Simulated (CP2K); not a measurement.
**GFN1-xTB run of CH3CdF (SMILES [CH3][Cd][F])**

Aim: the energy difference between two shapes of CH3CdF at GFN1-xTB, from 2 runs. 

The results are computed with CP2K 2026.2.

3 further runs of the same task are left out: 3 set aside as unsound or not needed.

## 1. The structure to begin with

The species is CH3CdF (6 atoms), meant as a singlet with charge 0. As SMILES, `[CH3][Cd][F]`. Geometry: relaxed at PBE0-D4/def2-TZVP.

Bond lengths: C1–Cd2 2.079 Å, Cd2–F3 1.947 Å, C1–H4 1.090 Å, C1–H5 1.090 Å, C1–H6 1.090 Å. Angles: C1–Cd2–F3 180.0°, Cd2–C1–H4 109.6°, Cd2–C1–H5 109.6°, Cd2–C1–H6 109.6°, H4–C1–H5 109.3°, H4–C1–H6 109.3°, H5–C1–H6 109.3°.

## 2. Energy and gradient at GFN1-xTB

calc.py

```python
import numpy as np
from ase import Atoms
from ase.calculators.cp2k import CP2K

atoms = Atoms(['C', 'Cd', 'F', 'H', 'H', 'H'],
              positions=[(-0.574700, 0.519500, -0.284900),
                         (0.874600, -0.801700, 0.405800),
                         (2.231700, -2.038700, 1.052500),
                         (-1.368400, -0.035600, -0.784300),
                         (-0.995200, 1.073200, 0.554300),
                         (-0.126000, 1.219300, -0.989600)])
atoms.set_cell([19.6, 19.3, 18.0])
atoms.center()
inp = """
&FORCE_EVAL
 METHOD QUICKSTEP
 &DFT
  CHARGE 0
  MULTIPLICITY 1
  ! Quickstep
  &QS
   METHOD XTB
   EPS_DEFAULT 1.0E-10
   &XTB
    GFN_TYPE TBLITE
    &TBLITE
     METHOD GFN1
    &END TBLITE
    CHECK_ATOMIC_CHARGES F
   &END XTB
  &END QS
  &POISSON
   PERIODIC NONE
   POISSON_SOLVER ANALYTIC
  &END POISSON
  &SCF
   SCF_GUESS ATOMIC
   EPS_SCF 1.0E-06
   MAX_SCF 150
   ADDED_MOS 4
   &DIAGONALIZATION
    ALGORITHM STANDARD
   &END DIAGONALIZATION
   &MIXING
    METHOD DIRECT_P_MIXING
    ALPHA 0.4
   &END MIXING
   &SMEAR ON
    METHOD FERMI_DIRAC
    ELECTRONIC_TEMPERATURE [K] 300
   &END SMEAR
  &END SCF
  ! extra output
  &PRINT
   &MOMENTS
    PERIODIC F
    REFERENCE COM
    MAX_MOMENT 1
   &END MOMENTS
   &MO ON
    ENERGIES T
    OCCUPATION_NUMBERS T
    NDIGITS 6
    &EACH
     QS_SCF 0
    &END EACH
    ADD_LAST NUMERIC
   &END MO
   &HIRSHFELD OFF
   &END HIRSHFELD
  &END PRINT
 &END DFT
 ! structure
 &SUBSYS
 &END SUBSYS
&END FORCE_EVAL
"""
cp2k = CP2K(command="cp2k.psmp -s", label="job", inp=inp, basis_set=None, basis_set_file=None, potential_file=None, pseudo_potential=None, xc=None, cutoff=None, max_scf=None, charge=None, uks=False,
            force_eval_method=None, print_level="LOW", poisson_solver=None, stress_tensor=False)
atoms.calc = cp2k
e = atoms.get_potential_energy()
f = atoms.get_forces()
print(f"energy = {e:.6f} eV")
print("forces (eV/angstrom):")
for s, v in zip(atoms.get_chemical_symbols(), f):
    print(f"{s:2s} {v[0]:10.5f} {v[1]:10.5f} {v[2]:10.5f}")
```

Started as:

```console
$ OMP_NUM_THREADS=1 python calc.py
```

Log:

```text
energy = -263.591600 eV
forces (eV/angstrom):
C    -0.35774    0.32966   -0.17034
Cd    0.38719   -0.35345    0.18463
F    -0.06854    0.06251   -0.03267
H     0.07152    0.07303    0.04728
H     0.03164   -0.04799   -0.09934
H    -0.06407   -0.06377    0.07043
```

job.out:

```text
CP2K| version string:                                       CP2K version 2026.2
 CP2K| Input file name                                                   job.inp

[... 19 lines left out ...]
 *** WARNING in qs_kind_types.F:2330 :: Information provided in the input ***
[... 65 lines left out ...]
  Step     Update method      Time    Convergence         Total energy    Change
[... 21 lines left out ...]
  Repulsive potential energy:                                   0.05820930133998
[... 2 lines left out ...]
  Non-self consistent dispersion energy:                       -0.00115111834112
[... 4 lines left out ...]
  Total energy:                                                -9.68681346889788
[... 3 lines left out ...]
 TB_DIPOLE| Ref. Point [Bohr]      19.39794245      17.45723074      17.73475069
[... 2 lines left out ...]
 TB_DIPOLE| Derivative [a.u.]       0.00000000       0.00000000       0.00000000
[... 39 lines left out ...]
 -------------------------------------------------------------------------------
```

Run time: 2 s. Hardware: 1 thread of AMD EPYC 7R43 (Zen 3), shared host; peak memory 0.18 GiB.

## 3. The distorted shape at the same level

calc.py

```python
import numpy as np
from ase import Atoms
from ase.calculators.cp2k import CP2K

atoms = Atoms(['C', 'Cd', 'F', 'H', 'H', 'H'],
              positions=[(-0.585406, 0.498085, -0.286870),
                         (0.850751, -0.792049, 0.412154),
                         (2.271551, -2.035996, 1.050041),
                         (-1.383187, -0.041477, -0.799830),
                         (-0.978550, 1.096891, 0.552858),
                         (-0.168876, 1.211260, -0.951860)])
atoms.set_cell([19.7, 19.2, 18.0])
atoms.center()
inp = """
&FORCE_EVAL
    METHOD Quickstep
    &DFT
        &QS
            METHOD XTB
            EPS_DEFAULT 1.0E-10
            &XTB
                GFN_TYPE TBLITE
                &TBLITE
                    METHOD GFN1
                &END TBLITE
                CHECK_ATOMIC_CHARGES F
            &END XTB
        &END QS
        &POISSON
            PERIODIC NONE
            POISSON_SOLVER ANALYTIC
        &END POISSON
        &SCF
            SCF_GUESS ATOMIC
            EPS_SCF 1.0E-06
            MAX_SCF 150
            ADDED_MOS 4
            &DIAGONALIZATION
                ALGORITHM STANDARD
            &END DIAGONALIZATION
            &MIXING
                METHOD DIRECT_P_MIXING
                ALPHA 0.4
            &END MIXING
            &SMEAR ON
                METHOD FERMI_DIRAC
                ELECTRONIC_TEMPERATURE [K] 300
            &END SMEAR
        &END SCF
        &PRINT
            &MOMENTS
                PERIODIC F
                REFERENCE COM
                MAX_MOMENT 1
            &END MOMENTS
            &MO ON
                ENERGIES T
                OCCUPATION_NUMBERS T
                NDIGITS 6
                &EACH
                    QS_SCF 0
                &END EACH
                ADD_LAST NUMERIC
            &END MO
            &HIRSHFELD OFF
            &END HIRSHFELD
        &END PRINT
    &END DFT
    &SUBSYS
    &END SUBSYS
&END FORCE_EVAL
"""
calculator = CP2K(command="cp2k.psmp -s", label="gas", inp=inp, basis_set=None, basis_set_file=None, potential_file=None, pseudo_potential=None, xc=None, cutoff=None, max_scf=None, charge=None, uks=False,
            force_eval_method=None, print_level="LOW", poisson_solver=None, stress_tensor=False)
atoms.calc = calculator
e = atoms.get_potential_energy()
f = atoms.get_forces()
print(f"energy = {e:.6f} eV")
print("forces (eV/angstrom):")
for s, v in zip(atoms.get_chemical_symbols(), f):
    print(f"{s:2s} {v[0]:10.5f} {v[1]:10.5f} {v[2]:10.5f}")
```

Started as:

```console
$ OMP_NUM_THREADS=1 python calc.py
```

Log:

```text
energy = -263.532721 eV
forces (eV/angstrom):
C    -1.06573    0.44305    0.58041
Cd    0.80007   -0.71920    0.34994
F    -0.24994    0.21726   -0.10850
H     0.05720    0.10321    0.22306
H    -0.05834   -0.51487   -0.27637
H     0.51674    0.47055   -0.76854
```

gas.out:

```text
CP2K| version string:                                       CP2K version 2026.2
 CP2K| Input file name                                                   gas.inp

[... 19 lines left out ...]
 *** WARNING in qs_kind_types.F:2330 :: Information provided in the input ***
[... 65 lines left out ...]
  Step     Update method      Time    Convergence         Total energy    Change
[... 19 lines left out ...]
  Repulsive potential energy:                                   0.06159867702078
[... 2 lines left out ...]
  Non-self consistent dispersion energy:                       -0.00114949736164
[... 4 lines left out ...]
  Total energy:                                                -9.68464970652670
[... 3 lines left out ...]
 TB_DIPOLE| Ref. Point [Bohr]      19.44172928      17.37925658      17.70999381
[... 2 lines left out ...]
 TB_DIPOLE| Derivative [a.u.]       0.00000000       0.00000000       0.00000000
[... 39 lines left out ...]
 -------------------------------------------------------------------------------
```

Run time: 1.9 s. Hardware: 1 thread of AMD EPYC 7R43 (Zen 3), shared host; peak memory 0.19 GiB.

## 4. Outcome

Level: GFN1-xTB.

```
                                                  quantity        value
                                 first shape: total energy  -9.68681 Eh
    first shape: dipole moment (from atomic charges alone)       4.47 D
                                  first shape: HOMO energy    -10.95 eV
                                  first shape: LUMO energy     -6.92 eV
                                first shape: HOMO–LUMO gap      4.03 eV
                             distorted shape: total energy  -9.68465 Eh
distorted shape: dipole moment (from atomic charges alone)       4.70 D
                              distorted shape: HOMO energy    -10.92 eV
                              distorted shape: LUMO energy     -6.95 eV
                            distorted shape: HOMO–LUMO gap      3.97 eV
                    energy change with the atoms displaced     0.059 eV
```

**Reading.** With the atoms displaced the energy rises by 0.06 eV (5.7 kJ/mol). The first shape isn't relaxed at this level, so the change isn't measured from a minimum. The dipole (first shape) comes from point charges on the atoms alone, without atomic dipoles, so it is partial. The dipole (distorted shape) comes from point charges on the atoms alone, without atomic dipoles, so it is partial.
